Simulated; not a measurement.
**CaO (SMILES [O]=[Ca]) at 6 levels**

Wanted: a comparison of 6 runs (PBE0/STO-3G, UPBE/STO-3G, r2SCAN0/STO-3G, revPBE/STO-3G, CCSDT(Q)/STO-3G, CCSD/STO-3G) of CaO. 

The calculation is run with an electronic-structure code.

45 further runs of the same task are left out: 7 that didn't finish, 38 set aside as unsound or not needed.

## (1) The molecule

CaO has 2 atoms, charge 0, and is taken as a singlet. SMILES: `[O]=[Ca]`. The Ca2–O1 distance was set to 3.691 Å, away from the relaxed value.

## (2) The energy at PBE0/STO-3G (run 1)

Input file molecule.yaml:

```yaml
crystal:
  periodic: [false, false, false]
  atoms:
    - {symbol: O, position_ang: [0.000000, 0.000000, -1.845720]}
    - {symbol: Ca, position_ang: [0.000000, 0.000000, 1.845680]}
basis:
  gaussian:
    orbitals: STO-3G
hamiltonian:
  xc: pbe0
accuracy: high
```

Command:

```
$ dft run molecule.yaml --threads 1 --pin off --max-ram 2610MiB --events-out events.jsonl --progress --plain --runs-dir runs
```

Output:

```text
Warning: RAYON_NUM_THREADS=1 ignored (pool sized by the plan → 1); use --threads N
Functional definition: PBE0
  name "PBE0"
  parameter a = 0.25
  parameter kappa = 0.804
  parameter beta = 0.06672455060314922
  exchange = (1 - a)*pbe_x(kappa = kappa, mu = beta*pi^2/3) + a*exact_x
  correlation = pbe_c(beta = beta)
334 factors; integrals over basis functions are off by at most 1.8e-7 eV
mean field evaluation 1: about -20230.6764 eV, gradient 4.5e1 eV
mean field evaluation 2: about -19850.0456 eV, gradient 8.1e1 eV
mean field evaluation 4: about -20062.4289 eV, gradient 8.0e1 eV
mean field evaluation 8: about -20256.5419 eV, gradient 7.1e-1 eV
mean field evaluation 16: about -20256.5608 eV, gradient 5.2e-1 eV
mean field evaluation 32: about -20254.3657 eV, gradient 1.2e1 eV
mean field -20256.56672530 eV, -744.4150967608 hartree, gradient 9.7e-9 eV, S^2 0.000000; 5 other end points of the search recorded, 0 dependent functions left out
reference -20256.56672684 eV, -744.4150968173 hartree; 14, 14 occupied and 4, 4 virtual orbitals, 334 factors
Total energy: -20256.56672684 eV, -744.4150968173 hartree
```

Wall time 3.3 s (1 thread of Arm Neoverse V1, shared host); peak memory 0.093 GiB.

## (3) A single-point energy at UPBE/STO-3G (run 2)

Input file input.yaml:

```yaml
crystal:
  periodic: [false, false, false]
  atoms:
    - {symbol: O, position_ang: [0.000000, 0.000000, -1.845720]}
    - {symbol: Ca, position_ang: [0.000000, 0.000000, 1.845680]}
basis:
  gaussian:
    orbitals: STO-3G
magnetization:
  spin_polarized: true
  initial_magnetization: 0
hamiltonian:
  xc: pbe
accuracy: high
```

Command:

```
$ dft run input.yaml --threads 1 --pin off --max-ram 2610MiB --events-out events.jsonl --progress --plain --runs-dir runs
```

Output, cut to the lines that bear on the results:

```text
Warning: RAYON_NUM_THREADS=1 ignored (pool sized by the plan → 1); use --threads N
Functional definition: PBE
  name "PBE"
[...]
334 factors; integrals over basis functions are off by at most 1.8e-7 eV
[...]
mean field -20256.32689761 eV, -744.4062832555 hartree, gradient 7.8e-8 eV, S^2 1.002748; 18 other end points of the search recorded, 0 dependent functions left out
reference -20256.32689968 eV, -744.4062833316 hartree; 14, 14 occupied and 4, 4 virtual orbitals, 334 factors
Total energy: -20256.32689968 eV, -744.4062833316 hartree
```

Wall time 14 s (1 thread of Arm Neoverse V1, shared host); peak memory 0.12 GiB.

Runs 3 to 5 aren't shown in full; the table further down has their settings and results.

## (4) A single-point energy at CCSD/STO-3G (run 6)

input.yaml, as its differences from that of step 3:

```diff
@@ -8,7 +8,7 @@
     orbitals: STO-3G
-magnetization:
-  spin_polarized: true
-  initial_magnetization: 0
-hamiltonian:
-  xc: pbe
+correlation:
+  method: ccsd
+  frozen_orbitals: {Ca: 5, O: 1}
 accuracy: high
+scf:
+  omitted_lower_state_checks: [cluster_reference, increment]
```

Command:

```
$ dft run input.yaml --threads 1 --pin off --max-ram 2610MiB --events-out events.jsonl --progress --plain --runs-dir runs
```

Output:

```text
Warning: RAYON_NUM_THREADS=1 ignored (pool sized by the plan → 1); use --threads N
[... 19 lines left out ...]
6 core orbitals not correlated: weight in the atoms' cores, before any rotation towards them, 1.000 or more for the frozen orbitals, at most 0.000 for the correlated occupied ones
[... 41 lines left out ...]
Total energy: -20237.95763443 eV, -743.7312252851 hartree
Checks for a lower state left out: cluster_reference, increment
```

Wall time 0.46 s (1 thread of Arm Neoverse V1, shared host).

## (5) Overview of the runs

| run | level | frozen core orbitals | energy (Eh) | wall time |
| --- | --- | --- | --- | --- |
| 1 | PBE0/STO-3G | – | -744.415097 | 3.3 s |
| 2 | UPBE/STO-3G | – | -744.406283 | 14 s |
| 3 | r2SCAN0/STO-3G | – | -744.607193 | 13 s |
| 4 | revPBE/STO-3G | – | -744.529319 | 3.6 s |
| 5 | CCSDT(Q)/STO-3G | 6 | -743.731691 | 1.1 s |
| 6 | CCSD/STO-3G | 6 | -743.731225 | 0.46 s |

## (6) Summary of results

| quantity | value |
| --- | --- |
| run 6: total energy | -743.73123 Eh |
| run 6: correlation energy (6 core orbitals frozen) | -79.2 mEh |
| run 6: T1 diagnostic | 0.004 |

What this shows: Totals of different functionals can't be ranked against each other. In runs 5, 6 the log says that unrestricted orbitals would lower the reference, so the values rest on an unstable closed-shell determinant (other closed-shell runs at this shape may share the fault). In runs 1, 2, 3, 4, 5, 6 the basis is minimal, so the values are rough. Spin contamination of the reference: run 2 ⟨S²⟩ = 1.00. Where it is this large, the reference is a mixture of spin states, and values that rest on it are in doubt. All runs together took 36 s, the longest 14 s.
